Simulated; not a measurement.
**H₇NOSi (built from SMILES N.O[SiH3]): search for a transition state**

Aim: find the saddle point of a four-centre ligand exchange that is to form Si1–N7, H2–H6 and break Si1–H2, H6–N7, prove it by its vibrations, and relax downhill on both sides to see what it joins.

Computed with an electronic-structure code, Gaussian basis. Level: PBE0-D4, def2-SVP first, then def2-TZVP.

31 further runs of the same task are left out: 31 set aside as unsound or not needed.

## 1. Where the work starts

The guess: 10 atoms, charge 0, spin multiplicity 1.

Atoms are counted from 1 here; the program's logs count them from 0.

Bond lengths: Si1–H3 1.469 Å, Si1–H4 1.454 Å, Si1–O5 1.621 Å, O5–H8 0.954 Å, N7–H9 1.012 Å, N7–H10 1.012 Å. Angles: H3–Si1–H4 105.2°, H3–Si1–O5 96.5°, H4–Si1–O5 121.3°, Si1–O5–H8 120.7°, H9–N7–H10 107.5°.

Coordinates:

```
Si   -0.5353    0.5147    0.3999
H     0.3067   -1.0632    0.9737
H    -1.1375    1.4953   -0.5135
H    -1.5994    0.1450    1.3191
O     0.7047    1.4440    0.8753
H     0.4839   -1.3331    0.0451
N     0.1628   -0.7707   -1.1357
H     1.3440    1.1179    1.5034
H    -0.5674   -1.1883   -1.6975
H     0.8374   -0.3616   -1.7698
```

Distances that are to change: Si1–N7 2.12 Å, H2–H6 0.98 Å, Si1–H2 1.88 Å, H6–N7 1.35 Å.

## 2. Relaxing the guess with the reacting distances held

hold/in.yaml

```yaml
crystal:
  periodic: [false, false, false]
  atoms:
    - {symbol: Si, position_ang: [-0.535300, 0.514700, 0.399900]}
    - {symbol: H, position_ang: [0.306700, -1.063200, 0.973700]}
    - {symbol: H, position_ang: [-1.137500, 1.495300, -0.513500]}
    - {symbol: H, position_ang: [-1.599400, 0.145000, 1.319100]}
    - {symbol: O, position_ang: [0.704700, 1.444000, 0.875300]}
    - {symbol: H, position_ang: [0.483900, -1.333100, 0.045100]}
    - {symbol: N, position_ang: [0.162800, -0.770700, -1.135700]}
    - {symbol: H, position_ang: [1.344000, 1.117900, 1.503400]}
    - {symbol: H, position_ang: [-0.567400, -1.188300, -1.697500]}
    - {symbol: H, position_ang: [0.837400, -0.361600, -1.769800]}
basis:
  gaussian: {orbitals: def2-SVP}
hamiltonian: {xc: pbe0, dispersion: d4}
relax: {f_tol: 0.08, max_steps: 120, escape_saddle: false, constraints: [{distance: [0, 6]}, {distance: [1, 5]}, {distance: [0, 1]}, {distance: [5, 6]}]}
```

No record of the launch command was kept for these runs.

Further steps of the session: Saddle search in the small basis; Saddle search in triple zeta; Checking the order of the point; Relaxing after a step of 0.30 Å one way along the mode; Relaxing after a step of 0.30 Å the other way along the mode.

Q: Predict the outcome of this session. Wanted: imaginary mode; barrier from the start side; barrier from the end side; energy of the step; pairs that change; zero-point energy at the saddle.

**Answer**, as computed:

| quantity | value |
| --- | --- |
| imaginary mode | 1290i cm⁻¹ |
| barrier from the start side | 154.4 kJ/mol |
| barrier from the end side | 183.4 kJ/mol |
| energy of the step | -29.0 kJ/mol |
| pairs that change | Si1–N7 formed, H2–H6 formed, Si1–H2 broken, H6–N7 broken |
| zero-point energy at the saddle | 1.974 eV |

In words: One imaginary mode, 1290i cm⁻¹, makes this a first-order saddle. It joins the planned start and end. At PBE0-D4/def2-TZVP the electronic barrier is 154.4 kJ/mol, about 62 kT at 298 K, and the step runs 29.0 kJ/mol downhill. The barrier is thin enough for tunnelling; the leading (Wigner) term alone is a factor of 2.6 at 298 K. A step off the saddle overshot and began above it in energy, so the link to its end is likely but not proven. Lower complexes than these ends may exist.

Cost: 135 of the runs behind this (inputs of 2 to 10 atoms) took 0.1 to 94 s of wall time each (median 2.1 s), on 2 threads (processor not recorded). For example: PBE0-D4/def2-TZVP relaxation (4 runs, 2 to 8 atoms), 0.15 to 36 s each; PBE0-D4/def2-SVP (10 atoms), 9.6 s; PBE0-D4/def2-TZVP (2 runs, 10 atoms), 33 to 41 s each; PBE0-D4/def2-TZVP vibrational analysis (7 runs, 2 to 10 atoms), 0.25 to 94 s each. Each time covers all that its run computed. The program was a development build.
